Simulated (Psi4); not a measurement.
**CaBr (SMILES [Ca][Br]): UB3LYP/6-31G(d) (spherical functions)**

What is the energy change on altering one bond length of CaBr at UB3LYP/6-31G* (spherical functions)? 

The results are computed with Psi4 1.11.

8 further runs of the same task are left out: 6 that didn't finish, 2 set aside as unsound or not needed.

### 1 The system as given

CaBr has 2 atoms, charge 0, and is taken as a doublet. SMILES: `[Ca][Br]`. Geometry: relaxed at PBE0-D4/def2-TZVP.

Bond lengths: Ca1–Br2 2.596 Å.

### 2 Energy and gradient at UB3LYP/6-31G(d) (spherical functions)

Contents of run_ase.py:

```python
import numpy as np
from ase.calculators.psi4 import Psi4
from ase import Atoms

mol = Atoms(['Ca', 'Br'], positions=[
    [0.000000, 0.000000, 0.018570],
    [0.000000, 0.000000, 2.614140],
])
calc = Psi4(atoms=mol, method='b3lyp', basis='6-31G*', memory='2200MB', num_threads=1, charge=0, multiplicity=2, label='brca', reference='uks')
calc.psi4.set_options({'puream': True, 'e_convergence': 1e-09, 'd_convergence': 1e-08, 'scf_type': 'pk', 'dft_radial_points': 99, 'dft_spherical_points': 590, 'maxiter': 100})
mol.calc = calc

forces = mol.get_forces()
print(f'energy: {mol.get_potential_energy():.6f} eV')
print('forces / eV A^-1')
print(np.round(forces, 5))
```

Command:

```sh
$ python run_ase.py
```

brca.dat:

```text
[...]
  Running in c1 symmetry.
[...]
  Nuclear repulsion =  142.713950103060228
[...]
  Multiplicity = 2
[...]
  Nalpha       = 28
  Nbeta        = 27
[...]
    Number of basis functions: 54
[...]
   @UKS iter   1: -3251.07477382886964   -1.51678e+00   2.81866e-02 ADIIS/DIIS
[...]
   @UKS iter  11: -3251.48173055017151   -1.81899e-12   8.53570e-09 DIIS
[...]
   @S^2 Observed:                7.502426157E-01
[...]
    Orbital Energies [Eh]
    ---------------------
    Alpha Occupied:
       1A   -482.746783     2A   -145.416245     3A    -62.443383
       4A    -56.260385     5A    -56.260112     6A    -56.260112
       7A    -15.490166     8A    -12.621630     9A    -12.621630
      10A    -12.620520    11A     -8.640347    12A     -6.463004
      13A     -6.461253    14A     -6.461253    15A     -2.558467
      16A     -2.557820    17A     -2.557820    18A     -2.556466
      19A     -2.556462    20A     -1.865836    21A     -1.139953
      22A     -1.139953    23A     -1.136630    24A     -0.702984
      25A     -0.284691    26A     -0.257427    27A     -0.257427
      28A     -0.166751
    Alpha Virtual:
[...]
  @UKS Final Energy: -3251.48173055017151
   => Energetics <=
    Nuclear Repulsion Energy =            142.7139501030602275
    One-Electron Energy =               -4795.4509359502280859
    Two-Electron Energy =                1503.7738619957842729
    DFT Exchange-Correlation Energy =    -102.5186066987886591
    Empirical Dispersion Energy =           0.0000000000000000
    VV10 Nonlocal Energy =                  0.0000000000000000
    Total Energy =                      -3251.4817305501715055
[...]
 Multipole Moments:
 ------------------------------------------------------------------------------------
     Multipole            Electronic (a.u.)      Nuclear  (a.u.)        Total (a.u.)
 ------------------------------------------------------------------------------------
 L = 1.  Multiply by 2.5417464519 to convert [e a0] to [Debye]
 Dipole X            :          0.0000000            0.0000000            0.0000000
 Dipole Y            :          0.0000000            0.0000000            0.0000000
 Dipole Z            :          5.4929975           -7.4132675           -1.9202700
 Magnitude           :                                                    1.9202700
[...]
  -Total Gradient:
     Atom            X                  Y                   Z
    ------   -----------------  -----------------  -----------------
       1        0.000000000095     0.000000000111     0.022835976724
       2       -0.000000000094    -0.000000000110    -0.022829726444
[...]
```

Standard output:

```text
energy: -88477.324521 eV
forces / eV A^-1
[[-0.      -0.      -1.17427]
 [ 0.       0.       1.17395]]
```

It took 5.7 s on 1 thread of Intel Xeon 6975P-C (Granite Rapids), shared host; peak memory 0.39 GiB.

### 3 The distorted shape: a single-point energy at UB3LYP/6-31G(d) (spherical functions)

Contents of brca.py:

```python
import psi4

psi4.set_memory(2200000000)
psi4.set_num_threads(1)
psi4.set_output_file('psi4.out', False)

geom = psi4.geometry("""
0 2
Ca     0.000000     0.000000    -3.096160
Br     0.000000     0.000000     2.614140
symmetry c1
""")

psi4.set_options({
    'basis': '6-31G*',
    'reference': 'uks',
    'puream': True,
    'e_convergence': 1e-09,
    'd_convergence': 1e-08,
    'scf_type': 'pk',
    'dft_radial_points': 99,
    'dft_spherical_points': 590,
    'maxiter': 100,
})

E = psi4.energy("b3lyp")
print('E =', round(E, 9))
for k, v in sorted(psi4.core.scalar_variables().items()):
    print(f'{k:45s} {v:18.10f}')
```

Command:

```sh
$ python brca.py
```

psi4.out:

```text
[...]
  Running in c1 symmetry.
[...]
  Nuclear repulsion =   64.869454751764366
[...]
  Multiplicity = 2
[...]
  Nalpha       = 28
  Nbeta        = 27
[...]
    Number of basis functions: 54
[...]
   @UKS iter   1: -3250.93021623010782   -1.53541e+00   2.82025e-02 DIIS/ADIIS
[...]
   @UKS iter  76: -3251.39289717497195   -6.36646e-12   1.84088e-09 DIIS
[...]
   @S^2 Observed:                7.550962164E-01
[...]
    Orbital Energies [Eh]
    ---------------------
    Alpha Occupied:
       1A   -482.734175     2A   -145.465176     3A    -62.428595
       4A    -56.248661     5A    -56.244564     6A    -56.244564
       7A    -15.537280     8A    -12.668486     9A    -12.668486
      10A    -12.668450    11A     -8.624652    12A     -6.454271
      13A     -6.442166    14A     -6.442166    15A     -2.547405
      16A     -2.544423    17A     -2.544423    18A     -2.535485
      19A     -2.535485    20A     -1.907767    21A     -1.179543
      22A     -1.179543    23A     -1.179170    24A     -0.675992
      25A     -0.247091    26A     -0.219274    27A     -0.219274
      28A     -0.206064
    Alpha Virtual:
[...]
  @UKS Final Energy: -3251.39289717497195
   => Energetics <=
    Nuclear Repulsion Energy =             64.8694547517643656
    One-Electron Energy =               -4639.6128030148038306
    Two-Electron Energy =                1425.7757090025691014
    DFT Exchange-Correlation Energy =    -102.4252579145013442
    Empirical Dispersion Energy =           0.0000000000000000
    VV10 Nonlocal Energy =                  0.0000000000000000
    Total Energy =                      -3251.3928971749719494
[...]
 Multipole Moments:
 ------------------------------------------------------------------------------------
     Multipole            Electronic (a.u.)      Nuclear  (a.u.)        Total (a.u.)
 ------------------------------------------------------------------------------------
 L = 1.  Multiply by 2.5417464519 to convert [e a0] to [Debye]
 Dipole X            :         -0.0000004            0.0000000           -0.0000004
 Dipole Y            :         -0.0000002            0.0000000           -0.0000002
 Dipole Z            :         11.7358027          -16.3093198           -4.5735171
 Magnitude           :                                                    4.5735171
[...]
```

On the terminal:

```text
E = -3251.392897175
CURRENT ENERGY                                  -3251.3928971750
CURRENT REFERENCE ENERGY                        -3251.3928971750
DD SOLVATION ENERGY                                 0.0000000000
DFT FUNCTIONAL TOTAL ENERGY                     -3251.3928971750
DFT TOTAL ENERGY                                -3251.3928971750
DFT VV10 ENERGY                                     0.0000000000
DFT XC ENERGY                                    -102.4252579145
GRID ELECTRONS ALPHA                               27.9999998838
GRID ELECTRONS BETA                                26.9999999366
GRID ELECTRONS TOTAL                               54.9999998204
NUCLEAR REPULSION ENERGY                           64.8694547518
ONE-ELECTRON ENERGY                             -4639.6128030148
PCM POLARIZATION ENERGY                             0.0000000000
PE ENERGY                                           0.0000000000
SCF ITERATION ENERGY                            -3251.3928971750
SCF ITERATIONS                                     76.0000000000
SCF TOTAL ENERGY                                -3251.3928971750
TWO-ELECTRON ENERGY                              1425.7757090026
XC GRID RADIAL POINTS                              99.0000000000
XC GRID SPHERICAL POINTS                          590.0000000000
XC GRID TOTAL POINTS                           111073.0000000000
```

Wall time 14 s (1 thread of Intel Xeon 6975P-C (Granite Rapids), shared host); peak memory 0.34 GiB.

### 4 Outcome

Level: UB3LYP/6-31G* (spherical functions).

| quantity | value |
| --- | --- |
| first shape: total energy | -3251.48173 Eh |
| first shape: dipole moment | 4.88 D |
| first shape: HOMO energy (highest over α and β) | -4.54 eV |
| first shape: LUMO energy (lowest over α and β) | -2.81 eV |
| first shape: ⟨S²⟩ | 0.750 |
| first shape: largest force on an atom | 1.174 eV/Å |
| distorted shape: total energy | -3251.39290 Eh |
| distorted shape: dipole moment | 11.62 D |
| distorted shape: HOMO energy (highest over α and β) | -5.17 eV |
| distorted shape: LUMO energy (lowest over α and β) | -4.50 eV |
| distorted shape: ⟨S²⟩ | 0.755 |
| energy change with the Ca1–Br2 bond stretched from 2.596 to 5.710 Å | 2.417 eV |

What this shows: With the Ca1–Br2 bond stretched from 2.596 to 5.710 Å the energy rises by 2.42 eV (56 kcal/mol). The first shape isn't relaxed at this level, so the change isn't measured from a minimum. The largest force (first shape) is 1.17 eV/Å: the shape isn't a stationary point for this species at this level.
